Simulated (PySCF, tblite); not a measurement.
# CH₃GeNSi: diradical character, part 3 of 4

tblite 0.8.0 and PySCF 2.14.0. Atoms count from 0.

## Step 15: Diradical character: CASSCF and SC-NEVPT2/def2-SVP (6,6), geometry of multiplicity 1

The job: settings as JSON, then the geometry in Å.

```
{"job": {"kind": "cas", "basis": "def2-SVP", "active": "natural", "max": 8}, "charge": 0, "high_spin_multiplicity": 3}
Ge     0.969458    -1.459017    -0.227105
Si    -1.085625    -0.191559     0.286638
C      1.967610     0.232718    -0.190628
N      2.649763     1.177785    -0.192453
H     -1.319731     0.801054    -0.809668
H     -2.278364    -1.086675     0.397086
H     -0.896346     0.535502     1.581374
```

Method: CASSCF and SC-NEVPT2/def2-SVP spin states, gas phase.

Output:

```text
start orbitals: natural orbitals of the high-spin HF determinant (converged)
active space: 6 electrons in 6 orbitals, 28 closed; orbitals optimised for multiplicities 3 1
macro   0  E = -2457.9544184650  dE =  0.000e+00  |g| = 1.508e-01
macro   1  E = -2457.9612578557  dE = -6.839e-03  |g| = 4.462e-02
macro   2  E = -2457.9620987890  dE = -8.409e-04  |g| = 1.660e-02
macro   3  E = -2457.9622148881  dE = -1.161e-04  |g| = 9.207e-03
macro   4  E = -2457.9622989864  dE = -8.410e-05  |g| = 7.825e-03
macro   5  E = -2457.9623163080  dE = -1.732e-05  |g| = 5.943e-03
macro   6  E = -2457.9623209040  dE = -4.596e-06  |g| = 1.629e-03
macro   7  E = -2457.9623213001  dE = -3.961e-07  |g| = 4.474e-04
macro   8  E = -2457.9623213570  dE = -5.693e-08  |g| = 1.572e-04
CASSCF converged, mean energy = -2457.9623213570
2S+1 = 3  root 0  E(CAS) = -2457.94458698  E(NEVPT2) = -2458.42491529  occupations 1.935 1.933 1.001 1.001 0.065 0.065
2S+1 = 3  root 1  E(CAS) = -2457.75030520  E(NEVPT2) = -2458.28834570  occupations 1.961 1.888 1.039 0.947 0.123 0.043
2S+1 = 1  root 0  E(CAS) = -2457.98005573  E(NEVPT2) = -2458.46578632  occupations 1.944 1.931 1.927 0.081 0.066 0.051
2S+1 = 1  root 1  E(CAS) = -2457.86824912  E(NEVPT2) = -2458.38535105  occupations 1.935 1.934 1.002 1.001 0.064 0.064
2S+1 = 1  root 2  E(CAS) = -2457.76299600  E(NEVPT2) = -2458.27912904  occupations 1.959 1.920 1.899 0.105 0.073 0.044
D(spin-spin) = 0.1541 cm-1, E/D = 0.295
D(spin-orbit) = -7.1452 cm-1, D(total) = -6.9925 cm-1, E/D = 0.007
```

Wall time 5 s (1 thread of Arm Neoverse N1, shared host).

In short:

```
                   quantity           value
low less high spin (NEVPT2)  -25.6 kcal/mol
         diradical index y0            0.08
               zero-field D     -6.992 cm⁻¹
```

## Step 16: Diradical character: CASSCF and SC-NEVPT2/def2-SVP (4,4), geometry of multiplicity 1

The job, as its differences from that of step 15:

```diff
@@ -1,2 +1,2 @@
-{"job": {"kind": "cas", "basis": "def2-SVP", "active": "natural", "max": 8}, "charge": 0, "high_spin_multiplicity": 3}
+{"job": {"kind": "cas", "basis": "def2-SVP", "active": "natural", "max": 4, "thr": 0.006, "orbitals": "average"}, "charge": 0, "high_spin_multiplicity": 3}
 Ge     0.969458    -1.459017    -0.227105
```

With the program's defaults for keys left out, this is: CASSCF and SC-NEVPT2/def2-SVP spin states, gas phase.

Output:

```text
start orbitals: natural orbitals of the high-spin HF determinant (converged)
active space: 4 electrons in 4 orbitals, 29 closed; orbitals optimised for multiplicities 3 1
macro   0  E = -2457.9024798763  dE =  0.000e+00  |g| = 1.290e-01
macro   1  E = -2457.9073756539  dE = -4.896e-03  |g| = 4.116e-02
macro   2  E = -2457.9081462836  dE = -7.706e-04  |g| = 1.960e-02
macro   3  E = -2457.9082747970  dE = -1.285e-04  |g| = 1.149e-02
macro   4  E = -2457.9083682432  dE = -9.345e-05  |g| = 7.255e-03
macro   5  E = -2457.9083874741  dE = -1.923e-05  |g| = 5.416e-03
macro   6  E = -2457.9083925064  dE = -5.032e-06  |g| = 1.343e-03
macro   7  E = -2457.9083929810  dE = -4.747e-07  |g| = 4.697e-04
macro   8  E = -2457.9083931628  dE = -1.818e-07  |g| = 3.327e-04
macro   9  E = -2457.9083932876  dE = -1.248e-07  |g| = 3.213e-04
macro  10  E = -2457.9083933428  dE = -5.519e-08  |g| = 1.872e-04
CASSCF converged, mean energy = -2457.9083933428
2S+1 = 3  root 0  E(CAS) = -2457.89114253  E(NEVPT2) = -2458.43208363  occupations 1.933 1.001 1.000 0.066
2S+1 = 3  root 1  E(CAS) = -2457.68047039  E(NEVPT2) = -2458.26726163  occupations 1.798 1.013 1.000 0.189
2S+1 = 1  root 0  E(CAS) = -2457.92564416  E(NEVPT2) = -2458.47343297  occupations 1.944 1.928 0.064 0.064
2S+1 = 1  root 1  E(CAS) = -2457.81435287  E(NEVPT2) = -2458.39321348  occupations 1.933 1.001 1.000 0.066
2S+1 = 1  root 2  E(CAS) = -2457.70787639  E(NEVPT2) = -2458.28397484  occupations 1.937 1.928 0.095 0.041
D(spin-spin) = 0.1499 cm-1, E/D = 0.298
D(spin-orbit) = -6.6616 cm-1, D(total) = -6.5122 cm-1, E/D = 0.007
```

Run time: 4.1 s. Hardware: 1 thread of Arm Neoverse N1, shared host.

From this job:

```
                   quantity           value
low less high spin (NEVPT2)  -25.9 kcal/mol
         diradical index y0            0.06
               zero-field D     -6.512 cm⁻¹
```

## Step 17: Diradical character: HF/def2-SVP, geometry of multiplicity 1

The job: settings as JSON, then the geometry in Å.

```
{"job": {"kind": "bs", "xc": "HF", "basis": "def2-SVP", "rks": true, "grid": 1}, "charge": 0, "high_spin_multiplicity": 3}
Ge     0.969458    -1.459017    -0.227105
Si    -1.085625    -0.191559     0.286638
C      1.967610     0.232718    -0.190628
N      2.649763     1.177785    -0.192453
H     -1.319731     0.801054    -0.809668
H     -2.278364    -1.086675     0.397086
H     -0.896346     0.535502     1.581374
```

Level: HF/def2-SVP high-spin, broken-symmetry and restricted single points, gas phase.

Output:

```text
high-spin state, multiplicity 3
final grid: 63280 points
cycle   1  E = -2457.7500749401  dE = -6.150e-01  |g| = 3.584e-01  |ddm| = 1.990e+00
cycle   2  E = -2457.8181054730  dE = -6.803e-02  |g| = 3.095e-01  |ddm| = 6.316e-01
cycle   3  E = -2457.8625663589  dE = -4.446e-02  |g| = 5.847e-02  |ddm| = 2.559e-01
cycle   4  E = -2457.8682807629  dE = -5.714e-03  |g| = 2.578e-02  |ddm| = 1.394e-01
cycle   5  E = -2457.8695147783  dE = -1.234e-03  |g| = 1.499e-02  |ddm| = 5.726e-02
cycle   6  E = -2457.8701446233  dE = -6.298e-04  |g| = 1.105e-02  |ddm| = 3.956e-02
cycle   7  E = -2457.8706756518  dE = -5.310e-04  |g| = 8.897e-03  |ddm| = 3.939e-02
cycle   8  E = -2457.8711667916  dE = -4.911e-04  |g| = 7.420e-03  |ddm| = 4.236e-02
cycle   9  E = -2457.8716907029  dE = -5.239e-04  |g| = 5.636e-03  |ddm| = 5.690e-02
cycle  10  E = -2457.8719969564  dE = -3.063e-04  |g| = 4.123e-03  |ddm| = 4.344e-02
cycle  11  E = -2457.8721792406  dE = -1.823e-04  |g| = 2.403e-03  |ddm| = 3.681e-02
cycle  12  E = -2457.8722376807  dE = -5.844e-05  |g| = 1.146e-03  |ddm| = 2.382e-02
cycle  13  E = -2457.8722474474  dE = -9.767e-06  |g| = 4.986e-04  |ddm| = 1.110e-02
cycle  14  E = -2457.8722482521  dE = -8.047e-07  |g| = 2.917e-04  |ddm| = 2.647e-03
cycle  15  E = -2457.8722484225  dE = -1.704e-07  |g| = 1.582e-04  |ddm| = 9.884e-04
cycle  16  E = -2457.8722484919  dE = -6.934e-08  |g| = 9.361e-05  |ddm| = 6.207e-04
cycle  17  E = -2457.8722485166  dE = -2.471e-08  |g| = 5.418e-05  |ddm| = 2.780e-04
cycle  18  E = -2457.8722485255  dE = -8.926e-09  |g| = 3.601e-05  |ddm| = 1.677e-04
converged SCF energy = -2457.8722485255

broken-symmetry state, M_S = 0, start: spins of the second site flipped
final grid: 31544 points
cycle   1  E = -2457.8734757524  dE = -3.113e-02  |g| = 5.444e-02  |ddm| = 2.686e-01
cycle   2  E = -2457.8838857225  dE = -1.041e-02  |g| = 3.273e-02  |ddm| = 1.513e-01
cycle   3  E = -2457.8904550297  dE = -6.569e-03  |g| = 1.833e-02  |ddm| = 1.708e-01
cycle   4  E = -2457.8918909453  dE = -1.436e-03  |g| = 1.413e-02  |ddm| = 6.262e-02
cycle   5  E = -2457.8933329141  dE = -1.442e-03  |g| = 6.589e-03  |ddm| = 1.023e-01
cycle   6  E = -2457.8936918241  dE = -3.589e-04  |g| = 3.619e-03  |ddm| = 5.524e-02
cycle   7  E = -2457.8937981726  dE = -1.063e-04  |g| = 1.890e-03  |ddm| = 3.486e-02
cycle   8  E = -2457.8938236918  dE = -2.552e-05  |g| = 1.302e-03  |ddm| = 1.705e-02
cycle   9  E = -2457.8938344576  dE = -1.077e-05  |g| = 8.745e-04  |ddm| = 9.206e-03
cycle  10  E = -2457.8938399347  dE = -5.477e-06  |g| = 5.374e-04  |ddm| = 6.626e-03
cycle  11  E = -2457.8938420566  dE = -2.122e-06  |g| = 3.444e-04  |ddm| = 4.304e-03
cycle  12  E = -2457.8938429829  dE = -9.263e-07  |g| = 1.827e-04  |ddm| = 2.942e-03
cycle  13  E = -2457.8938432045  dE = -2.217e-07  |g| = 1.089e-04  |ddm| = 1.045e-03
cycle  14  E = -2457.8938432592  dE = -5.468e-08  |g| = 6.607e-05  |ddm| = 4.624e-04
cycle  15  E = -2457.8938432811  dE = -2.184e-08  |g| = 3.748e-05  |ddm| = 3.182e-04
cycle  16  E = -2457.8938432871  dE = -6.074e-09  |g| = 1.812e-05  |ddm| = 1.955e-04
converged SCF energy = -2457.8938432871

<S^2> high spin = 2.1681, broken symmetry = 0.3019
E(HS) - E(BS) = 4739.50 cm-1
J_noodleman = -4739.50 cm-1
J_unprojected = -2369.75 cm-1
J_yamaguchi = -2539.58 cm-1

restricted closed-shell singlet
final grid: 31544 points
cycle   1  E = -2457.8917479188  dE = -5.732e-03  |g| = 2.688e-02  |ddm| = 2.221e-01
cycle   2  E = -2457.8921708436  dE = -4.229e-04  |g| = 1.269e-02  |ddm| = 6.072e-02
cycle   3  E = -2457.8922594125  dE = -8.857e-05  |g| = 6.875e-03  |ddm| = 1.816e-02
cycle   4  E = -2457.8923085596  dE = -4.915e-05  |g| = 3.310e-03  |ddm| = 1.670e-02
cycle   5  E = -2457.8923229140  dE = -1.435e-05  |g| = 2.045e-03  |ddm| = 7.609e-03
cycle   6  E = -2457.8923285703  dE = -5.656e-06  |g| = 8.530e-04  |ddm| = 5.482e-03
cycle   7  E = -2457.8923295213  dE = -9.510e-07  |g| = 2.753e-04  |ddm| = 2.426e-03
cycle   8  E = -2457.8923296434  dE = -1.221e-07  |g| = 6.203e-05  |ddm| = 1.112e-03
cycle   9  E = -2457.8923296478  dE = -4.408e-09  |g| = 1.287e-05  |ddm| = 2.648e-04
converged SCF energy = -2457.8923296478
```

Wall time 4.2 s (1 thread of Arm Neoverse N1, shared host).

The high-spin determinant is itself spin-contaminated (⟨S²⟩ 2.17 against 2.00), which the projection doesn't allow for.

J and the spin gap of this run are not to be taken as properties: the broken-symmetry state has ⟨S²⟩ 0.30 where antiparallel sites give about 1.0, so the electrons meant to stay apart are largely paired.

From this job:

```
                   quantity           value
closed shell less high spin  -12.6 kcal/mol
```

## Step 18: Diradical character: TPSS/def2-SVP, geometry of multiplicity 1

The job, as its differences from that of step 17:

```diff
@@ -1,2 +1,2 @@
-{"job": {"kind": "bs", "xc": "HF", "basis": "def2-SVP", "rks": true, "grid": 1}, "charge": 0, "high_spin_multiplicity": 3}
+{"job": {"kind": "bs", "xc": "TPSS", "basis": "def2-SVP", "rks": true, "grid": 2}, "charge": 0, "high_spin_multiplicity": 3}
 Ge     0.969458    -1.459017    -0.227105
```

With the program's defaults for keys left out, this is: TPSS/def2-SVP high-spin, broken-symmetry and restricted single points, gas phase.

Output:

```text
high-spin state, multiplicity 3
final grid: 63280 points
cycle   1  E = -2460.6539114582  dE = -3.512e-02  |g| = 1.887e-01  |ddm| = 5.176e-01
cycle   2  E = -2460.6466869466  dE =  7.225e-03  |g| = 2.437e-01  |ddm| = 2.435e-01
cycle   3  E = -2460.6557040666  dE = -9.017e-03  |g| = 1.271e-01  |ddm| = 1.968e-01
cycle   4  E = -2460.6630460518  dE = -7.342e-03  |g| = 1.926e-02  |ddm| = 9.173e-02
cycle   5  E = -2460.6633165746  dE = -2.705e-04  |g| = 1.095e-02  |ddm| = 4.338e-02
cycle   6  E = -2460.6634721183  dE = -1.555e-04  |g| = 4.972e-03  |ddm| = 2.699e-02
cycle   7  E = -2460.6635009152  dE = -2.880e-05  |g| = 1.173e-03  |ddm| = 1.150e-02
cycle   8  E = -2460.6635021625  dE = -1.247e-06  |g| = 6.853e-04  |ddm| = 3.544e-03
cycle   9  E = -2460.6635025465  dE = -3.840e-07  |g| = 2.613e-04  |ddm| = 1.483e-03
cycle  10  E = -2460.6635026036  dE = -5.709e-08  |g| = 5.029e-05  |ddm| = 4.455e-04
cycle  11  E = -2460.6635026069  dE = -3.351e-09  |g| = 1.857e-05  |ddm| = 1.560e-04
converged SCF energy = -2460.6635026069

broken-symmetry state, M_S = 0, start: spins of the second site flipped
final grid: 63280 points
cycle   1  E = -2460.6973778932  dE = -4.655e-02  |g| = 6.481e-02  |ddm| = 8.716e-01
cycle   2  E = -2460.6989315197  dE = -1.554e-03  |g| = 6.208e-02  |ddm| = 2.426e-01
cycle   3  E = -2460.7018894873  dE = -2.958e-03  |g| = 3.271e-02  |ddm| = 1.437e-01
cycle   4  E = -2460.7022938963  dE = -4.044e-04  |g| = 2.613e-02  |ddm| = 5.020e-02
cycle   5  E = -2460.7027700071  dE = -4.761e-04  |g| = 6.760e-03  |ddm| = 3.719e-02
cycle   6  E = -2460.7029960665  dE = -2.261e-04  |g| = 3.375e-03  |ddm| = 5.278e-02
cycle   7  E = -2460.7031397862  dE = -1.437e-04  |g| = 1.646e-03  |ddm| = 6.860e-02
cycle   8  E = -2460.7031568412  dE = -1.705e-05  |g| = 8.293e-04  |ddm| = 2.496e-02
cycle   9  E = -2460.7031583350  dE = -1.494e-06  |g| = 3.412e-04  |ddm| = 7.384e-03
cycle  10  E = -2460.7031584456  dE = -1.105e-07  |g| = 1.376e-04  |ddm| = 8.983e-04
cycle  11  E = -2460.7031584660  dE = -2.044e-08  |g| = 3.155e-05  |ddm| = 9.551e-04
cycle  12  E = -2460.7031584682  dE = -2.156e-09  |g| = 1.029e-05  |ddm| = 1.964e-04
converged SCF energy = -2460.7031584682

<S^2> high spin = 2.0077, broken symmetry = 0.0000
E(HS) - E(BS) = 8703.46 cm-1
J_noodleman = -8703.46 cm-1
J_unprojected = -4351.73 cm-1
J_yamaguchi = -4335.09 cm-1

restricted closed-shell singlet
final grid: 63280 points
cycle   1  E = -2460.7001430007  dE = -2.030e-03  |g| = 9.112e-02  |ddm| = 3.423e-01
cycle   2  E = -2460.6898038412  dE =  1.034e-02  |g| = 2.241e-01  |ddm| = 3.435e-01
cycle   3  E = -2460.7019971518  dE = -1.219e-02  |g| = 6.460e-02  |ddm| = 2.058e-01
cycle   4  E = -2460.7031349700  dE = -1.138e-03  |g| = 9.466e-03  |ddm| = 7.636e-02
cycle   5  E = -2460.7031581459  dE = -2.318e-05  |g| = 9.624e-04  |ddm| = 1.292e-02
cycle   6  E = -2460.7031584026  dE = -2.566e-07  |g| = 3.760e-04  |ddm| = 2.278e-03
cycle   7  E = -2460.7031584609  dE = -5.829e-08  |g| = 1.508e-04  |ddm| = 8.067e-04
cycle   8  E = -2460.7031584683  dE = -7.406e-09  |g| = 2.788e-05  |ddm| = 2.259e-04
converged SCF energy = -2460.7031584683
```

It took 39 s on 1 thread of Arm Neoverse N1, shared host.

The broken-symmetry state collapsed to a closed shell, so its J has no meaning.

In short:

```
                   quantity           value
closed shell less high spin  -24.9 kcal/mol
```

## Step 19: Diradical character: LC-wPBE/def2-SVP, geometry of multiplicity 1

The job, as its differences from that of step 18:

```diff
@@ -1,2 +1,2 @@
-{"job": {"kind": "bs", "xc": "TPSS", "basis": "def2-SVP", "rks": true, "grid": 2}, "charge": 0, "high_spin_multiplicity": 3}
+{"job": {"kind": "bs", "xc": "LC-wPBE", "basis": "def2-SVP", "rks": true, "grid": 1}, "charge": 0, "high_spin_multiplicity": 3}
 Ge     0.969458    -1.459017    -0.227105
```

With the program's defaults for keys left out, this is: LC-wPBE/def2-SVP high-spin, broken-symmetry and restricted single points, gas phase.

Output:

```text
high-spin state, multiplicity 3
final grid: 31544 points
cycle   1  E = -2460.1801652263  dE = -2.501e-02  |g| = 1.461e-01  |ddm| = 2.861e-01
cycle   2  E = -2460.1831981020  dE = -3.033e-03  |g| = 1.257e-01  |ddm| = 1.648e-01
cycle   3  E = -2460.1864585523  dE = -3.260e-03  |g| = 1.821e-02  |ddm| = 6.357e-02
cycle   4  E = -2460.1876276302  dE = -1.169e-03  |g| = 1.071e-02  |ddm| = 5.515e-02
cycle   5  E = -2460.1881985731  dE = -5.709e-04  |g| = 6.700e-03  |ddm| = 4.661e-02
cycle   6  E = -2460.1883266517  dE = -1.281e-04  |g| = 3.932e-03  |ddm| = 2.193e-02
cycle   7  E = -2460.1883628171  dE = -3.617e-05  |g| = 1.314e-03  |ddm| = 1.274e-02
cycle   8  E = -2460.1883685730  dE = -5.756e-06  |g| = 4.933e-04  |ddm| = 5.752e-03
cycle   9  E = -2460.1883695207  dE = -9.478e-07  |g| = 2.239e-04  |ddm| = 2.282e-03
cycle  10  E = -2460.1883697502  dE = -2.295e-07  |g| = 1.326e-04  |ddm| = 1.015e-03
cycle  11  E = -2460.1883698795  dE = -1.293e-07  |g| = 5.852e-05  |ddm| = 9.854e-04
cycle  12  E = -2460.1883698865  dE = -7.000e-09  |g| = 3.166e-05  |ddm| = 4.325e-04
converged SCF energy = -2460.1883698865

broken-symmetry state, M_S = 0, start: spins of the second site flipped
final grid: 31544 points
cycle   1  E = -2460.2000631684  dE = -2.771e-02  |g| = 5.029e-02  |ddm| = 2.643e-01
cycle   2  E = -2460.2114013848  dE = -1.134e-02  |g| = 3.295e-02  |ddm| = 1.684e-01
cycle   3  E = -2460.2199357976  dE = -8.534e-03  |g| = 2.196e-02  |ddm| = 2.029e-01
cycle   4  E = -2460.2222543351  dE = -2.319e-03  |g| = 1.594e-02  |ddm| = 8.963e-02
cycle   5  E = -2460.2245694610  dE = -2.315e-03  |g| = 1.123e-02  |ddm| = 1.311e-01
cycle   6  E = -2460.2256757180  dE = -1.106e-03  |g| = 7.380e-03  |ddm| = 1.056e-01
cycle   7  E = -2460.2261519457  dE = -4.762e-04  |g| = 4.429e-03  |ddm| = 7.155e-02
cycle   8  E = -2460.2265663358  dE = -4.144e-04  |g| = 2.746e-03  |ddm| = 1.039e-01
cycle   9  E = -2460.2267294241  dE = -1.631e-04  |g| = 1.627e-03  |ddm| = 7.684e-02
cycle  10  E = -2460.2267901959  dE = -6.077e-05  |g| = 9.001e-04  |ddm| = 5.505e-02
cycle  11  E = -2460.2268058888  dE = -1.569e-05  |g| = 4.012e-04  |ddm| = 3.240e-02
cycle  12  E = -2460.2268080633  dE = -2.174e-06  |g| = 2.024e-04  |ddm| = 1.252e-02
cycle  13  E = -2460.2268084139  dE = -3.506e-07  |g| = 1.158e-04  |ddm| = 3.128e-03
cycle  14  E = -2460.2268084392  dE = -2.528e-08  |g| = 6.623e-05  |ddm| = 3.741e-04
cycle  15  E = -2460.2268084536  dE = -1.444e-08  |g| = 4.685e-05  |ddm| = 5.831e-04
cycle  16  E = -2460.2268084554  dE = -1.809e-09  |g| = 2.609e-05  |ddm| = 3.555e-04
converged SCF energy = -2460.2268084554

<S^2> high spin = 2.0199, broken symmetry = 0.0000
E(HS) - E(BS) = 8436.29 cm-1
J_noodleman = -8436.29 cm-1
J_unprojected = -4218.15 cm-1
J_yamaguchi = -4176.61 cm-1

restricted closed-shell singlet
final grid: 31544 points
cycle   1  E = -2460.2264000712  dE = -4.197e-03  |g| = 2.703e-02  |ddm| = 2.402e-01
cycle   2  E = -2460.2267091934  dE = -3.091e-04  |g| = 1.417e-02  |ddm| = 5.839e-02
cycle   3  E = -2460.2267740376  dE = -6.484e-05  |g| = 8.041e-03  |ddm| = 2.064e-02
cycle   4  E = -2460.2267967038  dE = -2.267e-05  |g| = 3.458e-03  |ddm| = 8.811e-03
cycle   5  E = -2460.2268075048  dE = -1.080e-05  |g| = 9.998e-04  |ddm| = 8.465e-03
cycle   6  E = -2460.2268083499  dE = -8.452e-07  |g| = 3.535e-04  |ddm| = 2.195e-03
cycle   7  E = -2460.2268084494  dE = -9.946e-08  |g| = 1.349e-04  |ddm| = 9.344e-04
cycle   8  E = -2460.2268084580  dE = -8.548e-09  |g| = 3.703e-05  |ddm| = 2.454e-04
converged SCF energy = -2460.2268084580
```

Run time: 27 s. Hardware: 1 thread of Arm Neoverse N1, shared host.

The broken-symmetry state collapsed to a closed shell, so its J has no meaning.

In short:

```
                   quantity           value
closed shell less high spin  -24.1 kcal/mol
```

## Step 20: Diradical character: TPSS/def2-SVP, X2C in acetonitrile, grid 1, geometry of multiplicity 1

The job, as its differences from that of step 19:

```diff
@@ -1,2 +1,2 @@
-{"job": {"kind": "bs", "xc": "LC-wPBE", "basis": "def2-SVP", "rks": true, "grid": 1}, "charge": 0, "high_spin_multiplicity": 3}
+{"job": {"kind": "bs", "xc": "TPSS", "basis": "def2-SVP", "rks": true, "grid": 1, "x2c": true, "solvent": "acetonitrile"}, "charge": 0, "high_spin_multiplicity": 3}
 Ge     0.969458    -1.459017    -0.227105
```

Method: TPSS/def2-SVP high-spin, broken-symmetry and restricted single points, scalar X2C, IEF-PCM acetonitrile.

Output:

```text
high-spin state, multiplicity 3
final grid: 31544 points
cycle   1  E = -2478.3213145998  dE = -4.889e-01  |g| = 3.801e-01  |ddm| = 1.999e+00
cycle   2  E = -2477.5367425668  dE =  7.846e-01  |g| = 1.095e+00  |ddm| = 1.510e+00
cycle   3  E = -2478.3499291304  dE = -8.132e-01  |g| = 2.919e-01  |ddm| = 1.376e+00
cycle   4  E = -2478.3856851777  dE = -3.576e-02  |g| = 6.717e-02  |ddm| = 1.872e-01
cycle   5  E = -2478.3882186178  dE = -2.533e-03  |g| = 4.352e-02  |ddm| = 1.463e-01
cycle   6  E = -2478.3893023171  dE = -1.084e-03  |g| = 8.445e-03  |ddm| = 5.315e-02
cycle   7  E = -2478.3893387863  dE = -3.647e-05  |g| = 2.903e-03  |ddm| = 1.284e-02
cycle   8  E = -2478.3893433912  dE = -4.605e-06  |g| = 1.155e-03  |ddm| = 6.166e-03
cycle   9  E = -2478.3893446494  dE = -1.258e-06  |g| = 2.312e-04  |ddm| = 2.403e-03
cycle  10  E = -2478.3893447309  dE = -8.150e-08  |g| = 1.179e-04  |ddm| = 5.515e-04
cycle  11  E = -2478.3893447515  dE = -2.057e-08  |g| = 3.563e-05  |ddm| = 2.768e-04
cycle  12  E = -2478.3893447538  dE = -2.302e-09  |g| = 2.014e-05  |ddm| = 1.051e-04
converged SCF energy = -2478.3893447538

broken-symmetry state, M_S = 0, start: spins of the second site flipped
final grid: 31544 points
cycle   1  E = -2478.4259344472  dE = -4.984e-02  |g| = 7.573e-02  |ddm| = 1.121e+00
cycle   2  E = -2478.4286426803  dE = -2.708e-03  |g| = 6.414e-02  |ddm| = 2.942e-01
cycle   3  E = -2478.4317761760  dE = -3.133e-03  |g| = 1.854e-02  |ddm| = 1.343e-01
cycle   4  E = -2478.4318953842  dE = -1.192e-04  |g| = 1.341e-02  |ddm| = 2.969e-02
cycle   5  E = -2478.4319462918  dE = -5.091e-05  |g| = 8.842e-03  |ddm| = 1.472e-02
cycle   6  E = -2478.4319823526  dE = -3.606e-05  |g| = 1.079e-03  |ddm| = 6.730e-03
cycle   7  E = -2478.4319831347  dE = -7.821e-07  |g| = 2.769e-04  |ddm| = 2.242e-03
cycle   8  E = -2478.4319832867  dE = -1.520e-07  |g| = 1.431e-04  |ddm| = 1.040e-03
cycle   9  E = -2478.4319833510  dE = -6.429e-08  |g| = 8.693e-05  |ddm| = 7.209e-04
cycle  10  E = -2478.4319833902  dE = -3.919e-08  |g| = 5.140e-05  |ddm| = 6.938e-04
cycle  11  E = -2478.4319834096  dE = -1.944e-08  |g| = 1.900e-05  |ddm| = 6.819e-04
cycle  12  E = -2478.4319834122  dE = -2.541e-09  |g| = 5.761e-06  |ddm| = 2.926e-04
converged SCF energy = -2478.4319834122

<S^2> high spin = 2.0072, broken symmetry = 0.0000
E(HS) - E(BS) = 9358.10 cm-1
J_noodleman = -9358.10 cm-1
J_unprojected = -4679.05 cm-1
J_yamaguchi = -4662.30 cm-1

restricted closed-shell singlet
final grid: 31544 points
cycle   1  E = -2478.4295068236  dE = -2.232e-03  |g| = 7.716e-02  |ddm| = 3.477e-01
cycle   2  E = -2478.4286499439  dE =  8.569e-04  |g| = 9.365e-02  |ddm| = 2.898e-01
cycle   3  E = -2478.4318170206  dE = -3.167e-03  |g| = 2.688e-02  |ddm| = 1.588e-01
cycle   4  E = -2478.4319595019  dE = -1.425e-04  |g| = 1.001e-02  |ddm| = 2.355e-02
cycle   5  E = -2478.4319831061  dE = -2.360e-05  |g| = 1.041e-03  |ddm| = 7.822e-03
cycle   6  E = -2478.4319833924  dE = -2.864e-07  |g| = 2.233e-04  |ddm| = 1.692e-03
cycle   7  E = -2478.4319834103  dE = -1.789e-08  |g| = 9.281e-05  |ddm| = 4.454e-04
cycle   8  E = -2478.4319834122  dE = -1.846e-09  |g| = 1.584e-05  |ddm| = 1.045e-04
converged SCF energy = -2478.4319834122
```

It took 18 s on 1 thread of Arm Neoverse N1, shared host.

The broken-symmetry state collapsed to a closed shell, so its J has no meaning.

Key values:

```
                   quantity           value
closed shell less high spin  -26.8 kcal/mol
```

(Part 3 of 4 ends here.)
